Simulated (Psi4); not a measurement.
# C2H5Br (SMILES CCBr): MP2/6-31G(d) (spherical functions)

What is the vertical singlet–triplet gap of C2H5Br at MP2/6-31G* (spherical functions)? 

The results are computed with Psi4 1.11.

**1. Starting point**

The species is C2H5Br (8 atoms), meant as a singlet with charge 0. SMILES: `CCBr`. Geometry: relaxed at PBE0-D4/def2-TZVP.

Bond lengths: C1–C2 1.506 Å, C2–Br3 1.950 Å, C1–H4 1.095 Å, C1–H5 1.091 Å, C1–H6 1.091 Å, C2–H7 1.088 Å, C2–H8 1.088 Å. Some angles: C1–C2–Br3 111.6°, C1–C2–H7 112.5°, C1–C2–H8 112.5°, Br3–C2–H7 105.3°, Br3–C2–H8 105.3°, C2–C1–H4 109.4°, C2–C1–H5 111.3°, C2–C1–H6 111.3°, H7–C2–H8 109.2°, H4–C1–H5 108.3°.

**2. The energy at MP2/6-31G(d) (spherical functions)**

calc.in

```
memory 1600 mb

molecule {
  0 1
  C     -0.429100     0.590100    -0.328800
  C      0.243000    -0.639200     0.222500
  Br     1.994500    -0.223400     0.972400
  H     -1.406200     0.316400    -0.739300
  H      0.162900     1.040400    -1.126700
  H     -0.582800     1.339300     0.449000
  H      0.428800    -1.390300    -0.542500
  H     -0.318900    -1.090600     1.037600
  symmetry c1
}

set {
  basis 6-31G*
  reference rhf
  puream true
  e_convergence 1e-09
  d_convergence 1e-08
  scf_type pk
  num_frozen_docc 11
  mp2_type conv
}

e_tot = energy('mp2')
```

On the command line:

```
psi4 calc.in calc.out -n 1
```

calc.out, cut to the lines that bear on the results:

```text
[...]
  Running in c1 symmetry.
[...]
  Nuclear repulsion =  164.590838582925386
[...]
  Multiplicity = 1
[...]
  Nalpha       = 26
  Nbeta        = 26
[...]
    Number of basis functions: 70
[...]
   @RHF iter   1: -2650.53429728750689   -2.01075e+00   1.61230e-02 DIIS/ADIIS
[...]
   @RHF iter  11: -2650.75063769794997   -5.00222e-12   8.49813e-09 DIIS
[...]
    Orbital Energies [Eh]
    ---------------------
    Doubly Occupied:
       1A   -489.999628     2A    -65.178553     3A    -58.537246
       4A    -58.535749     5A    -58.535744     6A    -11.292012
       7A    -11.234063     8A     -9.837500     9A     -7.450029
      10A     -7.441614    11A     -7.441554    12A     -3.170342
      13A     -3.166641    14A     -3.166601    15A     -3.157417
      16A     -3.157414    17A     -1.091042    18A     -0.972320
      19A     -0.839549    20A     -0.649985    21A     -0.604451
      22A     -0.559982    23A     -0.527848    24A     -0.475498
      25A     -0.396840    26A     -0.395940
[...]
  @RHF Final Energy: -2650.75063769794997
   => Energetics <=
    Nuclear Repulsion Energy =            164.5908385829253859
    One-Electron Energy =               -4015.0518322625839573
    Two-Electron Energy =                1199.7103559817085170
    Total Energy =                      -2650.7506376979499692
[...]
 Multipole Moments:
 ------------------------------------------------------------------------------------
     Multipole            Electronic (a.u.)      Nuclear  (a.u.)        Total (a.u.)
 ------------------------------------------------------------------------------------
 L = 1.  Multiply by 2.5417464519 to convert [e a0] to [Debye]
 Dipole X            :         12.2300036          -13.1011486           -0.8711451
 Dipole Y            :         -1.5934711            1.4606994           -0.1327717
 Dipole Z            :          6.0895985           -6.4766442           -0.3870456
 Magnitude           :                                                    0.9624585
[...]
	SCS-MP2 Total Energy (a.u.)        : -2651.24384710058393
	SOS-MP2 Total Energy (a.u.)        : -2651.19659811983138
	SCSN-MP2 Total Energy (a.u.)       : -2651.00011231632379
[...]
	SOS-PI-MP2 Total Energy (a.u.)     : -2651.27092485681169
[...]
	MP2 Total Energy (a.u.)            : -2651.26401832510874
[...]
```

Run time: 2.5 s. Hardware: 1 thread of AMD EPYC 9R45 (Zen 5), shared host; peak memory 0.29 GiB.

**3. The triplet**

input.json

```json
{
 "schema_name": "qcschema_input",
 "schema_version": 1,
 "molecule": {
  "schema_name": "qcschema_molecule",
  "schema_version": 2,
  "symbols": ["C", "C", "Br", "H", "H", "H", "H", "H"],
  "geometry": [-0.81088148, 1.11512739, -0.62134195, 0.45920345, -1.20791294, 0.42046406, 3.76905876, -0.42216482, 1.83756968, -2.65733288, 0.59790935, -1.39707452, 0.30783639, 1.96607106, -2.12915442, -1.10133239, 2.5309102, 0.84848703, 0.81031456, -2.62728623, -1.02517642, -0.60263366, -2.06093531, 1.96077983],
  "molecular_charge": 0,
  "molecular_multiplicity": 3,
  "fix_symmetry": "c1"
 },
 "driver": "energy",
 "model": {
  "method": "mp2",
  "basis": "6-31G*"
 },
 "keywords": {
  "reference": "uhf",
  "puream": true,
  "e_convergence": 1e-09,
  "d_convergence": 1e-08,
  "scf_type": "pk",
  "num_frozen_docc": 11,
  "mp2_type": "conv",
  "maxiter": 200
 }
}
```

On the command line:

```
psi4 --qcschema input.json -n 1 --memory 1600MB
```

stdout, cut to the lines that bear on the results:

```text
[...]
  Running in c1 symmetry.
[...]
  Nuclear repulsion =  164.590838577800611
[...]
  Multiplicity = 3
[...]
  Nalpha       = 27
  Nbeta        = 25
[...]
    Number of basis functions: 70
[...]
   @UHF iter   1: -2650.25714226086257   -1.73359e+00   1.61608e-02 ADIIS/DIIS
[...]
   @UHF iter  16: -2650.54346961062265   -5.45697e-12   7.79393e-09 DIIS
[...]
   @S^2 Observed:                2.016115881E+00
[...]
  @UHF Final Energy: -2650.54346961062265
   => Energetics <=
    Nuclear Repulsion Energy =            164.5908385778006107
    One-Electron Energy =               -4013.4959192615519896
    Two-Electron Energy =                1198.3616110731288700
    Total Energy =                      -2650.5434696106221963
  UHF NO Occupations:
  HONO-2 :   25  A 1.9963185
  HONO-1 :   26  A 1.0000000
[...]
 Multipole Moments:
 ------------------------------------------------------------------------------------
     Multipole            Electronic (a.u.)      Nuclear  (a.u.)        Total (a.u.)
 ------------------------------------------------------------------------------------
 L = 1.  Multiply by 2.5417464519 to convert [e a0] to [Debye]
 Dipole X            :         12.8975733          -13.1011486           -0.2035753
 Dipole Y            :         -1.5368811            1.4606994           -0.0761816
 Dipole Z            :          6.3947598           -6.4766441           -0.0818843
 Magnitude           :                                                    0.2322748
[...]
	SCS-MP2 Total Energy (a.u.)        : -2651.01574787602431
	SOS-MP2 Total Energy (a.u.)        : -2650.96989846246106
	SCSN-MP2 Total Energy (a.u.)       : -2650.78555451423654
[...]
	SOS-PI-MP2 Total Energy (a.u.)     : -2651.04096993776784
[...]
	MP2 Total Energy (a.u.)            : -2651.03637522784447
[...]
```

The result, in JSON:

```text
{
 "driver": "energy",
 "model": {
  "method": "mp2",
  "basis": "6-31G*"
 },
 "success": true,
 "return_result": -2651.0363752278445,
 "properties": {
  "calcinfo_nbasis": 70,
  "calcinfo_nmo": 70,
  "calcinfo_nalpha": 27,
  "calcinfo_nbeta": 25,
  "calcinfo_natom": 8,
  "nuclear_repulsion_energy": 164.5908385778006,
  "return_energy": -2651.0363752278445,
  "scf_one_electron_energy": -4013.495919261552,
  "scf_two_electron_energy": 1198.3616110731289,
  "scf_dipole_moment": [-0.2035753193848553, -0.07618162340640455, -0.08188432559901404],
  "scf_total_energy": -2650.5434696106227,
  "scf_iterations": 16,
  "mp2_same_spin_correlation_energy": -0.13754824068959398,
  "mp2_opposite_spin_correlation_energy": -0.3553573765321943,
  "mp2_singles_energy": 0.0,
  "mp2_doubles_energy": -0.4929056172217883,
  "mp2_correlation_energy": -0.49290561722182247,
  "mp2_total_energy": -2651.0363752278445
 }
}
```

Run time: 2.6 s. Hardware: 1 thread of AMD EPYC 9R45 (Zen 5), shared host; peak memory 0.3 GiB.

**4. What came out**

At MP2/6-31G* (spherical functions), 11 core orbitals frozen:

```
                                                           quantity           value
                                              singlet: total energy  -2651.26402 Eh
                       singlet: HOMO energy (Hartree–Fock orbitals)       -10.77 eV
                       singlet: LUMO energy (Hartree–Fock orbitals)         4.27 eV
                     singlet: HOMO–LUMO gap (Hartree–Fock orbitals)        15.04 eV
              singlet: correlation energy (11 core orbitals frozen)      -513.4 mEh
                                              triplet: total energy  -2651.03638 Eh
triplet: HOMO energy (Hartree–Fock orbitals) (highest over α and β)        -5.10 eV
 triplet: LUMO energy (Hartree–Fock orbitals) (lowest over α and β)        -1.21 eV
              triplet: correlation energy (11 core orbitals frozen)      -492.9 mEh
                         triplet: ⟨S²⟩ of the reference determinant           2.016
                   vertical energy of the triplet above the singlet        6.194 eV
```

What this shows: At this shape the triplet lies 6.19 eV (143 kcal/mol) above the singlet.
